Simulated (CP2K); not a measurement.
**CBr2ClF (dibromochlorofluoromethane): HF/cc-pVDZ**

What is the energy change on altering one bond length of CBr2ClF (dibromochlorofluoromethane) at HF/cc-pVDZ? 

The calculation is run with CP2K 2026.2.

2 further runs of the same task are left out: 2 that didn't finish.

## 1. The system as given

CBr2ClF: 5 atoms, total charge 0, spin state singlet. As SMILES, `FC(Cl)(Br)Br`. The coordinates come from a PBE0-D4/def2-TZVP relaxation.

Bond lengths: F1–C2 1.331 Å, C2–Cl3 1.752 Å, C2–Br4 1.936 Å, C2–Br5 1.936 Å. Angles: F1–C2–Cl3 108.8°, F1–C2–Br4 108.2°, F1–C2–Br5 108.2°, Cl3–C2–Br4 110.5°, Cl3–C2–Br5 110.5°, Br4–C2–Br5 110.3°.

## 2. The energy at HF/cc-pVDZ

Input file qs.inp:

```
&GLOBAL
  PROJECT qs
  RUN_TYPE ENERGY
  PRINT_LEVEL MEDIUM
&END GLOBAL

&FORCE_EVAL
  METHOD QS
  &DFT
    BASIS_SET_FILE_NAME ./cc_pvdz.basis
    POTENTIAL_FILE_NAME POTENTIAL
    CHARGE 0
    MULTIPLICITY 1
    &QS
      METHOD GAPW
      EPS_DEFAULT 1.0E-10
    &END QS
    &MGRID
      CUTOFF 280
      REL_CUTOFF 50
      NGRIDS 4
    &END MGRID
    &POISSON
      PERIODIC NONE
      POISSON_SOLVER MULTIPOLE
    &END POISSON
    &SCF
      SCF_GUESS ATOMIC
      EPS_SCF 1.0E-07
      MAX_SCF 80
      ADDED_MOS 5
      &DIAGONALIZATION
        ALGORITHM STANDARD
      &END DIAGONALIZATION
      &MIXING
        METHOD DIRECT_P_MIXING
        ALPHA 0.4
      &END MIXING
    &END SCF
    &XC
      &XC_FUNCTIONAL NONE
      &END XC_FUNCTIONAL
      &HF
        FRACTION 1
        &SCREENING
          EPS_SCHWARZ 1.0E-10
          SCREEN_ON_INITIAL_P F
        &END SCREENING
        &INTERACTION_POTENTIAL
          POTENTIAL_TYPE COULOMB
        &END INTERACTION_POTENTIAL
        &MEMORY
          MAX_MEMORY 1050
        &END MEMORY
      &END HF
    &END XC
    &PRINT
      &MOMENTS
        PERIODIC F
        REFERENCE COM
        MAX_MOMENT 1
      &END MOMENTS
      &MO ON
        ENERGIES T
        OCCUPATION_NUMBERS T
        NDIGITS 6
        &EACH
          QS_SCF 0
        &END EACH
        ADD_LAST NUMERIC
      &END MO
      &LOWDIN ON
      &END LOWDIN
      &HIRSHFELD OFF
      &END HIRSHFELD
    &END PRINT
  &END DFT
  &SUBSYS
    &CELL
      ABC [angstrom] 9.2 9.7 10
      PERIODIC NONE
    &END CELL
    &COORD
      F      5.681400     3.684150     5.283550
      C      4.536700     4.325250     5.058650
      Cl     3.518600     4.180650     6.477550
      Br     3.680100     3.515750     3.522450
      Br     4.943200     6.184250     4.701050
    &END COORD
    &KIND F
      BASIS_SET cc-pVDZ
      POTENTIAL ALL
      LEBEDEV_GRID 194
      RADIAL_GRID 100
    &END KIND
    &KIND C
      BASIS_SET cc-pVDZ
      POTENTIAL ALL
      LEBEDEV_GRID 194
      RADIAL_GRID 100
    &END KIND
    &KIND Cl
      BASIS_SET cc-pVDZ
      POTENTIAL ALL
      LEBEDEV_GRID 194
      RADIAL_GRID 100
    &END KIND
    &KIND Br
      BASIS_SET cc-pVDZ
      POTENTIAL ALL
      LEBEDEV_GRID 194
      RADIAL_GRID 100
    &END KIND
  &END SUBSYS
&END FORCE_EVAL
```

Launch:

```
OMP_NUM_THREADS=1 cp2k.psmp -i qs.inp > qs.out 2>&1
```

Output:

```text
CP2K| version string:                                       CP2K version 2026.2
[...]
 GLOBAL| Method name                                                        CP2K
[...]
 GLOBAL| Run type                                                         ENERGY
[...]
 DFT| Spin restricted Kohn-Sham (RKS) calculation                            RKS
 DFT| Multiplicity                                                             1
[...]
 DFT| Charge                                                                   0
[...]
 QS| Method:                                                                GAPW
[...]
 QS| Density cutoff [a.u.]:                                                140.0
[...]
 QS| Relative density cutoff [a.u.]:                                        25.0
[...]
                             - Atoms:                                          5
[...]
                             - Spherical basis functions:                    100
[...]
 Number of electrons:                                                        102
[...]
     1 P_Mix/Diag. 0.40E+00  130.6     0.84098699     -5742.3951378001 -5.74E+03
[...]
    18 DIIS/Diag.  0.38E-07    0.7     0.00000009     -5741.5426051789  6.37E-12
  *** SCF run converged in    18 steps ***
[...]
  Overlap energy of the core charge distribution:               0.00000026910900
  Self energy of the core charge distribution:              -1714.78304239256181
  Core Hamiltonian energy:                                  -4428.56322388165427
  Hartree energy:                                             213.43374157317211
  Exchange-correlation energy:                                  0.00000000000000
  Hartree-Fock Exchange energy:                              -222.04655451221663
[...]
                     Mulliken Population Analysis
 #  Atom  Element  Kind  Atomic population                           Net charge
       1     F        1          9.216280                             -0.216280
       2     C        2          5.913509                              0.086491
       3     Cl       3         16.986523                              0.013477
       4     Br       4         34.943181                              0.056819
       5     Br       4         34.940508                              0.059492
 # Total charge                            102.000000                  0.000000
[...]
  Dipole moment [Debye]
    X= -0.4713137E+00 Y=  0.3482096E+00 Z= -0.2138033E+00  Total=      0.6237775
 ENERGY| Total FORCE_EVAL ( QS ) energy [hartree]          -5741.542605178935446
[...]
```

Wall time 2.4 min (1 thread of Intel Xeon at 2.70GHz, shared host); peak memory 0.59 GiB.

## 3. The distorted shape

Input file run.inp:

```
&GLOBAL
    PROJECT_NAME run
    RUN_TYPE ENERGY
    PRINT_LEVEL MEDIUM
&END GLOBAL
&FORCE_EVAL
    METHOD Quickstep
    &DFT
        BASIS_SET_FILE_NAME ./cc_pvdz.basis
        POTENTIAL_FILE_NAME POTENTIAL
        # Quickstep
        &QS
            METHOD GAPW
            EPS_DEFAULT 1.0E-10
        &END QS
        &MGRID
            CUTOFF 280
            REL_CUTOFF 50
            NGRIDS 4
        &END MGRID
        &POISSON
            PERIODIC NONE
            POISSON_SOLVER MULTIPOLE
        &END POISSON
        # SCF settings
        &SCF
            SCF_GUESS ATOMIC
            EPS_SCF 1.0E-07
            MAX_SCF 80
            ADDED_MOS 3
            &DIAGONALIZATION
                ALGORITHM STANDARD
            &END DIAGONALIZATION
            &MIXING
                METHOD DIRECT_P_MIXING
                ALPHA 0.4
            &END MIXING
        &END SCF
        &XC
            &XC_FUNCTIONAL NONE
            &END XC_FUNCTIONAL
            &HF
                FRACTION 1
                &SCREENING
                    EPS_SCHWARZ 1.0E-10
                &END SCREENING
                &MEMORY
                    MAX_MEMORY 1050
                &END MEMORY
            &END HF
        &END XC
        &PRINT
            &MOMENTS
                PERIODIC F
                REFERENCE COM
                MAX_MOMENT 1
            &END MOMENTS
            &MO ON
                ENERGIES T
                OCCUPATION_NUMBERS T
                NDIGITS 6
                &EACH
                    QS_SCF 0
                &END EACH
                ADD_LAST NUMERIC
            &END MO
            &LOWDIN ON
            &END LOWDIN
            &HIRSHFELD OFF
            &END HIRSHFELD
        &END PRINT
    &END DFT
    &SUBSYS
        &CELL
            ABC 10 10.6 11.8
            PERIODIC NONE
        &END CELL
        &COORD
            F      6.514612     4.619851     7.105272
            C      5.369912     5.260952     6.880372
            Cl     4.351812     5.116351     8.299273
            Br     3.485388     3.480048     3.500728
            Br     5.776412     7.119952     6.522772
        &END COORD
        &KIND F
            BASIS_SET cc-pVDZ
            POTENTIAL ALL
            LEBEDEV_GRID 194
            RADIAL_GRID 100
        &END KIND
        &KIND C
            BASIS_SET cc-pVDZ
            POTENTIAL ALL
            LEBEDEV_GRID 194
            RADIAL_GRID 100
        &END KIND
        &KIND Cl
            BASIS_SET cc-pVDZ
            POTENTIAL ALL
            LEBEDEV_GRID 194
            RADIAL_GRID 100
        &END KIND
        &KIND Br
            BASIS_SET cc-pVDZ
            POTENTIAL ALL
            LEBEDEV_GRID 194
            RADIAL_GRID 100
        &END KIND
    &END SUBSYS
&END FORCE_EVAL
```

Launch:

```
OMP_NUM_THREADS=1 cp2k.psmp -i run.inp > run.out 2>&1
```

Output:

```text
CP2K| version string:                                       CP2K version 2026.2
[...]
 GLOBAL| Method name                                                        CP2K
[...]
 GLOBAL| Run type                                                         ENERGY
[...]
 DFT| Spin restricted Kohn-Sham (RKS) calculation                            RKS
 DFT| Multiplicity                                                             1
[...]
 DFT| Charge                                                                   0
[...]
 QS| Method:                                                                GAPW
[...]
 QS| Density cutoff [a.u.]:                                                140.0
[...]
 QS| Relative density cutoff [a.u.]:                                        25.0
[...]
                             - Atoms:                                          5
[...]
                             - Spherical basis functions:                    100
[...]
 Number of electrons:                                                        102
[...]
     1 P_Mix/Diag. 0.40E+00  110.5     0.76769748     -5741.8305916574 -5.74E+03
[...]
    36 DIIS/Diag.  0.10E-06    0.7     0.00000007     -5741.3488168506  0.00E+00
  *** SCF run converged in    36 steps ***
[...]
  Overlap energy of the core charge distribution:               0.00000015698328
  Self energy of the core charge distribution:              -1714.78304239256181
  Core Hamiltonian energy:                                  -4428.91395469363215
  Hartree energy:                                             213.94439554609502
  Exchange-correlation energy:                                  0.00000000000000
  Hartree-Fock Exchange energy:                              -221.74928193002529
[...]
                     Mulliken Population Analysis
 #  Atom  Element  Kind  Atomic population                           Net charge
       1     F        1          9.157534                             -0.157534
       2     C        2          5.741825                              0.258175
       3     Cl       3         16.882999                              0.117001
       4     Br       4         35.408565                             -0.408565
       5     Br       4         34.809078                              0.190922
 # Total charge                            102.000000                  0.000000
[...]
  Dipole moment [Debye]
    X=  0.3122822E+01 Y=  0.4775342E+01 Z=  0.6828706E+01  Total=      8.8987157
 ENERGY| Total FORCE_EVAL ( QS ) energy [hartree]          -5741.348816850570984
[...]
```

It took 2.4 min on 1 thread of Intel Xeon at 2.70GHz, shared host; peak memory 0.7 GiB.

## 4. Summary of results

At HF/cc-pVDZ:

| quantity | value |
| --- | --- |
| first shape: total energy | -5741.54261 Eh |
| first shape: dipole moment | 0.62 D |
| first shape: HOMO energy | -11.40 eV |
| first shape: LUMO energy | 2.03 eV |
| first shape: HOMO–LUMO gap | 13.43 eV |
| distorted shape: total energy | -5741.34882 Eh |
| distorted shape: dipole moment | 8.90 D |
| distorted shape: HOMO energy | -8.16 eV |
| distorted shape: LUMO energy | -4.15 eV |
| distorted shape: HOMO–LUMO gap | 4.01 eV |
| energy change with the C2–Br4 bond stretched from 1.936 to 4.260 Å | 5.273 eV |

What this shows: One bond (distorted shape) is far stretched, which a spin-restricted single reference describes badly; a broken-symmetry solution may lie lower. With the C2–Br4 bond stretched from 1.936 to 4.260 Å the energy rises by 5.27 eV (509 kJ/mol). The first shape isn't relaxed at this level, so the change isn't measured from a minimum. A restricted reference can't describe the breaking bond well at this length.
